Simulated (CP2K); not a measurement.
# CH4FNSi (SMILES C=N[SiH2]F) at MNDOD

Aim: the energy difference between two shapes of CH4FNSi at MNDOD, from 2 runs. 

The results are computed with CP2K 2026.2.

3 further runs of the same task are left out: 1 that didn't finish, 2 set aside as unsound or not needed.

### 1 The molecule

CH4FNSi has 8 atoms, charge 0, and is taken as a singlet. As SMILES, `C=N[SiH2]F`. Geometry: relaxed at GFN2-xTB. This is one conformer, not always the lowest.

Bond lengths: C1–N2 1.248 Å, N2–Si3 1.715 Å, Si3–F4 1.619 Å, C1–H5 1.094 Å, C1–H6 1.088 Å, Si3–H7 1.449 Å, Si3–H8 1.449 Å. Angles: C1–N2–Si3 135.7°, N2–Si3–F4 115.1°, N2–C1–H5 124.8°, N2–C1–H6 119.3°, N2–Si3–H7 106.3°, N2–Si3–H8 106.3°, F4–Si3–H7 105.1°, F4–Si3–H8 105.1°, H5–C1–H6 115.9°, H7–Si3–H8 119.4°.

### 2 Energy and gradient at MNDOD

molecule.xyz

```xyz
8

C     -0.632600     1.413540    -0.105290
N      0.077290     0.573510     0.483780
Si     0.547020    -1.051110     0.200820
F     -0.032980    -1.707830    -1.160710
H     -1.156510     1.235480    -1.048620
H     -0.756440     2.404290     0.327560
H      1.985320    -1.033810     0.028450
H     -0.031100    -1.834070     1.274010
```

qs.inp

```
&GLOBAL
  PROJECT qs
  RUN_TYPE ENERGY_FORCE
  PRINT_LEVEL MEDIUM
&END GLOBAL
&FORCE_EVAL
  METHOD QUICKSTEP
  &DFT
    &QS
      METHOD MNDOD
      EPS_DEFAULT 1.0E-10
      &SE
        &COULOMB
          CUTOFF [angstrom] 50
          RC_RANGE [angstrom] 0
        &END COULOMB
        &EXCHANGE
          CUTOFF [angstrom] 50
          RC_RANGE [angstrom] 0
        &END EXCHANGE
      &END SE
    &END QS
    &POISSON
      PERIODIC NONE
      POISSON_SOLVER ANALYTIC
    &END POISSON
    &SCF
      SCF_GUESS ATOMIC
      EPS_SCF 1.0E-07
      MAX_SCF 40
      &OT
        MINIMIZER DIIS
        PRECONDITIONER FULL_ALL
      &END OT
      &OUTER_SCF
        EPS_SCF 1.0E-07
        MAX_SCF 5
      &END OUTER_SCF
    &END SCF
    &PRINT
      &MOMENTS
        PERIODIC F
        REFERENCE COM
        MAX_MOMENT 1
      &END MOMENTS
      &MO_CUBES
        NLUMO 1
        NHOMO -1
        WRITE_CUBE F
      &END MO_CUBES
      &HIRSHFELD OFF
      &END HIRSHFELD
    &END PRINT
  &END DFT
  &SUBSYS
    &CELL
      ABC 13.1 14.2 12.4
      PERIODIC NONE
    &END CELL
    &TOPOLOGY
      COORD_FILE_NAME molecule.xyz
      COORD_FILE_FORMAT XYZ
      &CENTER_COORDINATES
      &END CENTER_COORDINATES
    &END TOPOLOGY
  &END SUBSYS
  &PRINT
    &FORCES ON
    &END FORCES
  &END PRINT
&END FORCE_EVAL
```

On the command line:

```
$ OMP_NUM_THREADS=1 cp2k.psmp -i qs.inp > qs.out 2>&1
```

Standard output:

```text
CP2K| version string:                                       CP2K version 2026.2
[...]
 GLOBAL| Method name                                                        CP2K
[...]
 GLOBAL| Run type                                                   ENERGY_FORCE
[...]
                             - Atoms:                                          8
[...]
                             - Spherical basis functions:                     25
[...]
 Number of electrons:                                                         24
[...]
     1 OT DIIS     0.15E+00    0.0     0.33168689       -30.2824022986 -3.03E+01
[...]
     7 OT DIIS     0.15E+00    0.0     0.00000003       -35.2563742577 -1.37E-12
  *** SCF run converged in     7 steps ***
  Core-core repulsion energy [eV]:                           1395.60218051657398
  Core Hamiltonian energy [eV]:                             -1569.86818844092363
  Two-electron integral energy [eV]:                        -1570.21745078647609
  Electronic energy [eV]:                                   -2354.97691383416168
  Total energy [eV]:                                         -959.37473331758758
  Atomic reference energy [eV]:                               956.05496304773271
  Heat of formation [kcal/mol]:                               -76.55572716439990
[...]
 SE_DIPOLE| Moment [Debye]          1.20919856      -1.76462776       0.78159993
 SE_DIPOLE| Derivative [a.u.]       0.00000000       0.00000000       0.00000000
 *** WARNING in qs_scf_post_se.F:140 :: Printing of MO cube files not ***
 *** implemented for Semi-Empirical method.                           ***
 ENERGY| Total FORCE_EVAL ( QS ) energy [hartree]            -35.256374257733178
 FORCES| Atomic forces [hartree/bohr]
 FORCES|   Atom     x               y               z               |f|
 FORCES|      1 -2.19813111E-02  3.02464371E-02 -1.57917012E-02   4.05882104E-02
 FORCES|      2  2.03806997E-02 -1.19938101E-02  2.47081757E-02   3.42011454E-02
 FORCES|      3  3.88362386E-02 -5.62739230E-03  5.90552941E-02   7.09045043E-02
 FORCES|      4 -2.72560890E-02 -2.87900882E-02 -6.26167997E-02   7.41122606E-02
 FORCES|      5 -7.54917646E-03  4.74977464E-03 -8.86748755E-03   1.25770728E-02
 FORCES|      6 -5.04539490E-03  1.28691521E-02  2.28091928E-04   1.38247283E-02
 FORCES|      7 -1.05015787E-02 -5.42572546E-03  8.94430737E-03   1.48230323E-02
 FORCES|      8  1.31166119E-02  3.97165210E-03 -5.65988059E-03   1.48274670E-02
 FORCES| Sum    -2.08166817E-16 -6.93889390E-17 -2.08166817E-16
 FORCES| Total atomic force                                       3.02459373E-16
[...]
```

Wall time 0.62 s (1 thread of Arm Neoverse V1, shared host).

### 3 The distorted shape, same level

molecule.xyz

```xyz
8

C     -0.454866     1.505855    -0.030398
N      0.122178     0.460115     0.613730
Si     0.555418    -1.179969     0.149399
F     -0.017404    -1.772755    -1.174666
H     -1.174169     1.287111    -1.014397
H     -0.589190     2.306360     0.295869
H      1.968835    -1.086407     0.095909
H      0.084368    -1.776972     1.217762
```

job.inp

```
&GLOBAL
  PROJECT job
  RUN_TYPE ENERGY_FORCE
  PRINT_LEVEL MEDIUM
&END GLOBAL

&FORCE_EVAL
  METHOD Quickstep
  &DFT
    CHARGE 0
    MULTIPLICITY 1
    &QS
      METHOD MNDOD
      EPS_DEFAULT 1.0E-10
      &SE
        &COULOMB
          CUTOFF [angstrom] 50
          RC_RANGE [angstrom] 0
        &END COULOMB
        &EXCHANGE
          CUTOFF [angstrom] 50
          RC_RANGE [angstrom] 0
        &END EXCHANGE
      &END SE
    &END QS
    ! no periodic images
    &POISSON
      PERIODIC NONE
      POISSON_SOLVER ANALYTIC
    &END POISSON
    &SCF
      SCF_GUESS ATOMIC
      EPS_SCF 1.0E-07
      MAX_SCF 40
      &OT ON
        MINIMIZER DIIS
        PRECONDITIONER FULL_ALL
      &END OT
      &OUTER_SCF
        EPS_SCF 1.0E-07
        MAX_SCF 5
      &END OUTER_SCF
    &END SCF
    &PRINT
      &MOMENTS
        PERIODIC F
        REFERENCE COM
        MAX_MOMENT 1
      &END MOMENTS
      &MO_CUBES
        NLUMO 1
        NHOMO -1
        WRITE_CUBE F
      &END MO_CUBES
      &HIRSHFELD OFF
      &END HIRSHFELD
    &END PRINT
  &END DFT
  &SUBSYS
    ! vacuum box
    &CELL
      ABC [angstrom] 13.1 14.1 12.4
      PERIODIC NONE
    &END CELL
    &TOPOLOGY
      COORD_FILE_NAME molecule.xyz
      COORD_FILE_FORMAT XYZ
      &CENTER_COORDINATES
      &END CENTER_COORDINATES
    &END TOPOLOGY
  &END SUBSYS
  &PRINT
    &FORCES ON
    &END FORCES
  &END PRINT
&END FORCE_EVAL
```

On the command line:

```
$ OMP_NUM_THREADS=1 cp2k.psmp job.inp > job.out
```

Standard output:

```text
CP2K| version string:                                       CP2K version 2026.2
[...]
 GLOBAL| Method name                                                        CP2K
[...]
 GLOBAL| Run type                                                   ENERGY_FORCE
[...]
                             - Atoms:                                          8
[...]
                             - Spherical basis functions:                     25
[...]
 Number of electrons:                                                         24
[...]
     1 OT DIIS     0.15E+00    0.0     0.32802323       -30.2023952150 -3.02E+01
[...]
     8 OT DIIS     0.15E+00    0.0     0.00000006       -35.1712730954 -2.08E-12
  *** SCF run converged in     8 steps ***
  Core-core repulsion energy [eV]:                           1386.60696881693934
  Core Hamiltonian energy [eV]:                             -1565.65261457519523
  Two-electron integral energy [eV]:                        -1556.02673432897222
  Electronic energy [eV]:                                   -2343.66598173968123
  Total energy [eV]:                                         -957.05901292274200
  Atomic reference energy [eV]:                               956.05496304773271
  Heat of formation [kcal/mol]:                               -23.15394200274664
[...]
 SE_DIPOLE| Moment [Debye]          1.16136825      -1.35010858       1.48267960
 SE_DIPOLE| Derivative [a.u.]       0.00000000       0.00000000       0.00000000
 *** WARNING in qs_scf_post_se.F:140 :: Printing of MO cube files not ***
 *** implemented for Semi-Empirical method.                           ***
 ENERGY| Total FORCE_EVAL ( QS ) energy [hartree]            -35.171273095401830
 FORCES| Atomic forces [hartree/bohr]
 FORCES|   Atom     x               y               z               |f|
 FORCES|      1  1.82487861E-02 -3.36841547E-01 -8.23436292E-02   3.47240147E-01
 FORCES|      2 -4.37142150E-02  1.08547473E-01 -6.68548132E-02   1.34770369E-01
 FORCES|      3  6.38293644E-02  8.33880859E-02  9.20131000E-02   1.39621528E-01
 FORCES|      4 -5.01900699E-02 -5.18733799E-02 -1.17918478E-01   1.38255770E-01
 FORCES|      5  4.69474841E-02  1.28186328E-02  4.64285512E-02   6.72606421E-02
 FORCES|      6 -2.57591881E-02  2.32200573E-01  9.36045715E-02   2.51679275E-01
 FORCES|      7  2.98130786E-03 -9.03720649E-03 -2.45117229E-03   9.82687861E-03
 FORCES|      8 -1.23434694E-02 -3.92026302E-02  3.75218699E-02   5.56515783E-02
 FORCES| Sum     5.68989300E-16  1.80411242E-16  2.91433544E-16
 FORCES| Total atomic force                                       6.64251873E-16
[...]
```

Run time: 0.64 s. Hardware: 1 thread of Arm Neoverse V1, shared host.

### 4 Results

Level: MNDOD.

```
                                                  quantity           value
                                 first shape: total energy    -35.25637 Eh
                                first shape: dipole moment          2.28 D
    first shape: heat of formation at this unrelaxed shape  -76.6 kcal/mol
                     first shape: largest force on an atom      3.811 eV/Å
                             distorted shape: total energy    -35.17127 Eh
                            distorted shape: dipole moment          2.32 D
distorted shape: heat of formation at this unrelaxed shape  -23.2 kcal/mol
                 distorted shape: largest force on an atom     17.856 eV/Å
                    energy change with the atoms displaced        2.316 eV
```

**Reading.** With the atoms displaced the energy rises by 2.32 eV (53 kcal/mol). The first shape isn't relaxed at this level, so the change isn't measured from a minimum. The largest force (first shape) is 3.81 eV/Å: the shape isn't a stationary point for this species at this level.
